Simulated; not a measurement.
# GaNH (sextet): inputs that go wrong

2 inputs are run for GaNH (sextet) as typed; the log has to tell whether the result can be used and what must change.

Method: the settings change from run to run; program: unnamed code, Gaussian basis.

## 1. The system

The geometry is a PBE0/def2-TZVP stationary point (not a proven minimum) of the parent state, kept for this charge and spin. No spin-orbit coupling is included. The filled d shell of Ga counts as core when cores are frozen.

3 atoms, charge 0, spin multiplicity 6.

Atoms are counted from 1 here; the program's logs count them from 0.

Bond lengths: N1–Ga2 1.985 Å, Ga2–H3 1.616 Å. Angles: N1–Ga2–H3 112.7°.

## 2. Input 1

The input, in.yaml:

```yaml
crystal:
  periodic: [false, false, false]
  atoms:
    - {symbol: N, position_ang: [0.000000, 0.093904, 1.661900]}
    - {symbol: Ga, position_ang: [0.000000, -0.039184, -0.318801]}
    - {symbol: H, position_ang: [0.000000, 1.405604, -1.041722]}
basis:
  gaussian: {orbitals: cc-pVDZ}
magnetization: {spin_polarized: false, initial_magnetization: 5}
correlation: {method: sc_nevpt2, electrons: all}
accuracy: high
scf: {lower_state_search: full}
```

Started as:

```
$ dft run in.yaml --threads 1 --pin off --events-out ev --progress --plain --max-ram 2393MiB
```

What it wrote:

```text
Error: this correlation method needs an active space: name one as the reference
```

It took 0.03 s on 1 thread of Arm Neoverse V2, shared host.

What is wrong: The run was refused. This method needs an active space and has none. To mend it, add an active_space block.

## 3. Input 2

The input, in.yaml:

```yaml
crystal:
  periodic: [false, false, false]
  atoms:
    - {symbol: N, position_ang: [0.000000, 0.093904, 1.661900]}
    - {symbol: Ga, position_ang: [0.000000, -0.039184, -0.318801]}
    - {symbol: H, position_ang: [0.000000, 1.405604, -1.041722]}
basis:
  gaussian: {orbitals: def2-mTZVP}
magnetization: {spin_polarized: false, initial_magnetization: 5}
correlation: {method: fic_mrcisd_q, electrons: valence, active_space: {window: {electrons: 7, orbitals: 7}, states: [{multiplicity: 7, weights: [0]}]}}
accuracy: high
```

Same command.

What it wrote:

```text
Error: set 0 asks for 1 states and needs as many positive weights; it has [0.0]
```

Run time: 0.03 s. Hardware: 1 thread of Arm Neoverse V2, shared host.

**Diagnosis.** The run was refused. The states' weights or spin are impossible. Cure: give positive weights and a multiplicity that fits.

## 4. How the runs ended

```tsv
input	level	ended	cause	time
1	'sc_nevpt2'/cc-pVDZ	refused	this method needs an active space and has none	0.03 s
2	MRCISD+Q(7,7)/def2-mTZVP	refused	the states' weights or spin are impossible	0.03 s
```

2 refused.
